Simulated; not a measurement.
# LaP: strong compression

How does LaP (CsCl type) answer strong compression? Methods of the runs shown: PAW. Its runs: cell relaxed at zero pressure (PAW); volume scaled by 1 (PAW); volume scaled by 0.95 (PAW); volume scaled by 0.85 (PAW); volume scaled by 0.75 (PAW); volume scaled by 0.65 (PAW); volume scaled by 0.55 (PAW); volume scaled by 0.45 (PAW); volume scaled by 0.4 (PAW and PAW (core large)).

Program: an electronic-structure code. Level of theory: DFT PBE, with the methods named in each step. These are calculated values, not measurements.

1 further run of the same task is left out (it didn't finish). Runs told in other sessions of the task aren't counted.

### 1 Starting point

The structure is cubic, space group Pm-3m (No. 221). Conventional cell: a = 3.536 Å, b = 3.536 Å, c = 3.536 Å, α = 90.00°, β = 90.00°, γ = 90.00°. Around La (site symmetry m-3m) lie 8 P at 3.06 Å. P (site symmetry m-3m) is surrounded by 8 La at 3.06 Å.

Structure file:

```
La P
1.0
     3.53587    0.00000    0.00000
     0.00000    3.53587    0.00000
     0.00000    0.00000    3.53587
La P
1 1
Direct
  0.00000 0.00000 0.00000
  0.50000 0.50000 0.50000
```

Whether this phase is the stable one at these pressures isn't tested.

Atoms are numbered in the order of the input: La1, P2.

### 2 Cell relaxed at zero pressure, PAW

The input, input.yaml:

```yaml
crystal:
  lattice:
    - [3.5358683371, 0.0, 0.0]
    - [0.0, 3.5358683371, 0.0]
    - [0.0, 0.0, 3.5358683371]
  atoms:
    - { symbol: La, position: [0.0, 0.0, 0.0] }
    - { symbol: P, position: [0.5, 0.5, 0.5] }
kpoints:
  mp_grid: { grid: [11, 11, 11] }
scf:
  occupations: { method: fermi_dirac, width: 0.08 }
hamiltonian:
  xc: pbe
  pseudopotentials: { kind: paw }
output:
  forces: true
  stress: true
relax:
  f_tol: 0.005
  max_steps: 40
  cell: {}
```

The run is started by

```bash
$ dft run input.yaml --threads 1 --pin off --max-ram 2048MiB --backend cpu --events-out ev --progress --plain --runs-dir out
```

The program printed, cut to the lines that bear on the results:

```text
[...]
Pseudopotentials: kind: paw
Pseudopotential: La, paw, valence charge 11, recommended cutoff 420 eV (normal)
Pseudopotential: P, paw, valence charge 5, recommended cutoff 420 eV (normal)
Functional definition: PBE
[...]
Crystal: 2 atoms, lattice volume = 44.207 Å³
Basis set: ecut = 420 eV, 847 PW (Γ), exchange–correlation on 48×48×48 points (8 copies of the dense FFT grid, shifted against one another)
Bands: 12, of which v1, the nominal top of the filled ones, is band 8 counted from 1 (7 counted from 0)
Symmetry: 48 space group operations
Space group: Pm-3m (ITA 221), of the structure as read, at distance tolerance 3.5e-5 Å
k-points: 56 of 1331
[...]
relax step   1: F+E_penalty+E_count = -7008.12232654 eV  Δ(F+E_penalty+E_count) = +0.000e0 eV  max|allowed force component| = 7.889e-31 eV/Å  Δτ_max = 0.0000 Å  P = +7.710 GPa  Ω = 44.207 Å³  (6 SCF iters, dr2 threshold 1.00e-7 eV, accepted)
[...]
relax step   3: F+E_penalty+E_count = -7008.21241457 eV  Δ(F+E_penalty+E_count) = -3.308e-2 eV  max|allowed force component| = 5.013e-31 eV/Å  Δτ_max = 0.0000 Å  P = -0.490 GPa  Ω = 48.581 Å³  energy of the carried Pulay correction = -2.931e-4 eV  (6 SCF iters, dr2 threshold 2.00e-7 eV, accepted)
[...]
relax step   4: F+E_penalty+E_count = -7008.21292907 eV  Δ(F+E_penalty+E_count) = -5.145e-4 eV  max|allowed force component| = 1.972e-31 eV/Å  Δτ_max = 0.0000 Å  P = +0.040 GPa  Ω = 48.232 Å³  energy of the carried Pulay correction = -2.708e-4 eV  (3 SCF iters, dr2 threshold 2.00e-7 eV, accepted)
[...]
```

### 3 More of the same log: cell relaxed at zero pressure

The log, continued:

```text
iter 1 solved again at ethr=3.41e-8 eV; its pass at ethr=3.10e-3 eV (dr2=5.46e-6 eV) is discarded
SCF iter   1: F=—  HF=-7008.213381 eV  |F-HF|=—  |Δ(HF+E_count)|=         —  Δρ=5.63e-5  dr2=2.45e-7  ethr=3.41e-8  ⟨swp⟩=3.8  Hψ=5940  notcnv=0
preconditioner: auto → none  [metal: Δε(μ)=0.024 eV  Ē_g=10.834 eV  σ=0.080 eV  W_gap=0.07  n_scr=6 (ndim 8)  ℏωp=20.0 eV  f_vac=0.000  D(μ)=0.76/eV (n_scr^D=0)]
SCF iter   2: F=—  HF=-7008.213421 eV  |F-HF|=—  |Δ(HF+E_count)|=   3.96e-5  Δρ=3.02e-5  dr2=1.34e-7  ethr=1.53e-9  ⟨swp⟩=2.4  Hψ=1186  notcnv=0
SCF iter   3: F=—  HF=-7008.213421 eV  |F-HF|=—  |Δ(HF+E_count)|=   2.72e-7  Δρ=1.56e-5  dr2=5.04e-8  ethr=8.36e-10  ⟨swp⟩=2.1  Hψ=933  notcnv=0
SCF iter   4: F=—  HF=-7008.213421 eV  |F-HF|=—  |Δ(HF+E_count)|=   9.18e-8  Δρ=7.33e-7  dr2=1.30e-10  ethr=3.15e-10  ⟨swp⟩=2.1  Hψ=945  notcnv=0
SCF iter   5: F=-7008.213421 eV  HF=-7008.213421 eV  |F-HF|=1.73e-11  |Δ(HF+E_count)|=  1.98e-10  Δρ=2.41e-7  dr2=8.28e-12  ethr=1.00e-12  ⟨swp⟩=6.6  Hψ=3292  notcnv=0
SCF 5 converged in 5 iterations: F = -7008.213421 eV  dr2 = 8.28e-12
relax step   5: F+E_penalty+E_count = -7008.21342121 eV  Δ(F+E_penalty+E_count) = -4.921e-4 eV  max|allowed force component| = 4.930e-32 eV/Å  Δτ_max = 0.0000 Å  P = +0.063 GPa  Ω = 48.232 Å³  stress off target by 6.30e-2 GPa  SCF on the basis re-selected at this cell (its energy is not comparable with the rows above)  (5 SCF iters)
basis re-selected at this cell: Δ(F+E_penalty+E_count) = -4.921e-4 eV, ΔP = +0.023 GPa vs the last step (what re-selecting the basis moved, of the pressure what is left beyond the Pulay correction that the steps carried, after the strain that the cell walked since its last selection, with what the two solves' SCF thresholds leave and, on support functions, any second-order correction that the steps lacked; it is no measure of the basis error at this ecutwfc). The dense FFT grid was sized anew with the basis: this SCF ran on 25×25×25 points, the steps before it on 24×24×24, so part of this shift can come from that change (see relax.cell in the input reference). This SCF's stress stands 6.30e-2 GPa from its target on what of the cell is left free (relax.cell.stress_tol is 5.00e-2 GPa) and its largest allowed force component is 4.93e-32 eV/Å (relax.f_tol is 5.00e-3 eV/Å): not within both, so this SCF does not close the relaxation
Crystal: 2 atoms, lattice volume = 48.272 Å³
Basis set: ecut = 420 eV, 949 PW (Γ), exchange–correlation on 50×50×50 points (8 copies of the dense FFT grid, shifted against one another)
iter 1 solved again at ethr=4.12e-10 eV; its pass at ethr=3.10e-3 eV (dr2=6.59e-8 eV) is discarded
SCF iter   1: F=—  HF=-7008.213389 eV  |F-HF|=—  |Δ(HF+E_count)|=         —  Δρ=1.74e-5  dr2=9.22e-8  ethr=4.12e-10  ⟨swp⟩=3.1  Hψ=7094  notcnv=0
preconditioner: auto → none  [metal: Δε(μ)=0.022 eV  Ē_g=10.832 eV  σ=0.080 eV  W_gap=0.07  n_scr=6 (ndim 8)  ℏωp=20.0 eV  f_vac=0.000  D(μ)=0.76/eV (n_scr^D=0)]
SCF iter   2: F=—  HF=-7008.213427 eV  |F-HF|=—  |Δ(HF+E_count)|=   3.82e-5  Δρ=7.63e-6  dr2=1.38e-8  ethr=4.12e-10  ⟨swp⟩=2.1  Hψ=1129  notcnv=0
SCF iter   3: F=-7008.213427 eV  HF=-7008.213427 eV  |F-HF|=2.83e-9  |Δ(HF+E_count)|=   3.79e-9  Δρ=2.30e-6  dr2=4.10e-9  ethr=6.20e-11  ⟨swp⟩=4.3  Hψ=2295  notcnv=0
SCF 6 converged in 3 iterations: F = -7008.213427 eV  dr2 = 4.10e-9
relax step   6: F+E_penalty+E_count = -7008.21342682 eV  Δ(F+E_penalty+E_count) = -5.608e-6 eV  max|allowed force component| = 9.861e-31 eV/Å  Δτ_max = 0.0000 Å  P = +0.002 GPa  Ω = 48.272 Å³  energy of the carried Pulay correction = -2.453e-6 eV  (3 SCF iters, dr2 threshold 9.93e-9 eV, accepted)
iter 1 solved again at ethr=3.01e-8 eV; its pass at ethr=3.10e-3 eV (dr2=4.81e-6 eV) is discarded
SCF iter   1: F=—  HF=-7008.213391 eV  |F-HF|=—  |Δ(HF+E_count)|=         —  Δρ=2.83e-6  dr2=4.97e-9  ethr=3.01e-8  ⟨swp⟩=3.9  Hψ=5973  notcnv=0
SCF iter   2: F=—  HF=-7008.213429 eV  |F-HF|=—  |Δ(HF+E_count)|=   3.77e-5  Δρ=2.29e-6  dr2=4.32e-9  ethr=3.11e-11  ⟨swp⟩=3.0  Hψ=1389  notcnv=0
SCF iter   3: F=—  HF=-7008.213429 eV  |F-HF|=—  |Δ(HF+E_count)|=  6.03e-10  Δρ=1.09e-6  dr2=1.73e-10  ethr=2.70e-11  ⟨swp⟩=2.0  Hψ=883  notcnv=0
SCF iter   4: F=—  HF=-7008.213429 eV  |F-HF|=—  |Δ(HF+E_count)|=   1.04e-9  Δρ=2.73e-7  dr2=2.23e-11  ethr=1.08e-12  ⟨swp⟩=2.2  Hψ=1124  notcnv=0
SCF iter   5: F=-7008.213429 eV  HF=-7008.213429 eV  |F-HF|=0.00e0  |Δ(HF+E_count)|=  7.28e-12  Δρ=1.67e-7  dr2=4.29e-12  ethr=1.00e-12  ⟨swp⟩=6.0  Hψ=2871  notcnv=0
SCF 7 converged in 5 iterations: F = -7008.213429 eV  dr2 = 4.29e-12
relax step   7: F+E_penalty+E_count = -7008.21342890 eV  Δ(F+E_penalty+E_count) = -2.077e-6 eV  max|allowed force component| = 3.944e-31 eV/Å  Δτ_max = 0.0000 Å  P = +0.002 GPa  Ω = 48.272 Å³  stress off target by 2.29e-3 GPa  SCF on the basis re-selected at this cell (its energy is not comparable with the rows above)  (5 SCF iters)
basis re-selected at this cell: Δ(F+E_penalty+E_count) = -2.077e-6 eV, ΔP = -0.000 GPa vs the last step (what re-selecting the basis moved, of the pressure what is left beyond the Pulay correction that the steps carried, after the strain that the cell walked since its last selection, with what the two solves' SCF thresholds leave and, on support functions, any second-order correction that the steps lacked; it is no measure of the basis error at this ecutwfc). This SCF's stress stands 2.29e-3 GPa from its target on what of the cell is left free (relax.cell.stress_tol is 5.00e-2 GPa) and its largest allowed force component is 3.94e-31 eV/Å (relax.f_tol is 5.00e-3 eV/Å): within both
SCF converged after 5 iterations
Free energy (F): -7008.213429 eV
Harris-Foulkes:  -7008.213429 eV  (|F-HF|=0.00e0)
Internal energy: -7008.196306 eV  (E = F + TS)
E sigma→0 (E₀):  -7008.204868 eV
Entropy (-TS):   -0.017123 eV (-8.561 meV/atom)
Fermi energy:    11.324528 eV
--- Per-component energies (eV) ---
  E_band       = -9.817477
  E_kinetic    = 262.167448
  E_local      = -317.531539  (includes V_loc(G=0)·N_el)
  E_nonlocal   = 130.897213
  E_hartree    = 98.027025
  E_xc         = -201.291064
  E_vxc        = -208.991481  (∫ρ·V_xc dr)
  E_paw        = -5986.911361  (= ΣΔE_a)
  E_vpaw       = -72.413167  (= ΣTr[D̂ρ^β])
  E_aug_tail   = 0.000002  (compensation charges beyond the density's cutoff)
  E_ewald      = -993.554031
  E_smearing   = -0.017123  (= −TS)
  E_closure    = 0.000000  (closes the sum)
  Σ components = -7008.213429   (vs F -7008.213429, Δ=0.00e0)
--- Forces (eV/Å), atoms counted from 1 ---
  atom   1  La     0.00000000     0.00000000     0.00000000
  atom   2  P      0.00000000     0.00000000     0.00000000
  max |Σ_I F_I| component: 7.89e-31 eV/Å
--- Stress (GPa, compression-positive) ---
        0.002286      -0.000000      -0.000000
       -0.000000       0.002286       0.000000
       -0.000000       0.000000       0.002286
  P = ⅓ Tr σ = 0.0023 GPa (0.023 kbar)
--- Relaxed structure (5 steps of the walk, 5 accepted, 2 SCFs on fresh bases) ---
  F+E_penalty+E_count = -7008.21342890 eV   max|allowed force component| = 3.944e-31 eV/Å   (the final SCF, on the basis selected at the relaxed cell)
  cell:  # Å, volume = 48.2716 Å³
    - [3.641081630727572, -5.286276461937881e-34, -1.9941399632509507e-33]
    - [-2.718369869421567e-34, 3.641081630727572, 1.2839532962581572e-34]
    - [-2.5077212817542135e-33, 1.2839532962581572e-34, 3.641081630727572]
  atoms:
    - { symbol: La, position: [9.531965224253929e-35, -6.808546588752672e-36, -4.539031059167996e-36] }
    - { symbol: P, position: [0.49999999999999994, 0.49999999999999994, 0.49999999999999994] }
```

Wall time 13 s (1 thread of Arm Neoverse V1, shared host); peak memory 0.34 GiB.

Step by step:

```tsv
step	energy from step 1 (eV/cell)	largest force component (eV/Å)	pressure (GPa)	volume (Å³)
1	0.0000	0.0000	7.71	44.21
2	-0.0570	0.0000	-3.72	51.01
3	-0.0901	0.0000	-0.49	48.58
4	-0.0906	0.0000	0.04	48.23
5	-0.0911	0.0000	0.06	48.23
6	-0.0911	0.0000	0.00	48.27
7	-0.0911	0.0000	0.00	48.27
```

Step 1 is the start. Steps 5, 7 repeat the geometry before on a plane-wave basis chosen anew for that cell, so the energy can jump there without any move; the table keeps such jumps.

| input's cell | before | after | change |
| --- | --- | --- | --- |
| a (Å) | 3.536 | 3.641 | +3.0 % |
| b (Å) | 3.536 | 3.641 | +3.0 % |
| c (Å) | 3.536 | 3.641 | +3.0 % |
| volume (Å³/atom) | 22.10 | 24.14 | +9.2 % |

(Continued in part 2 of 3.)
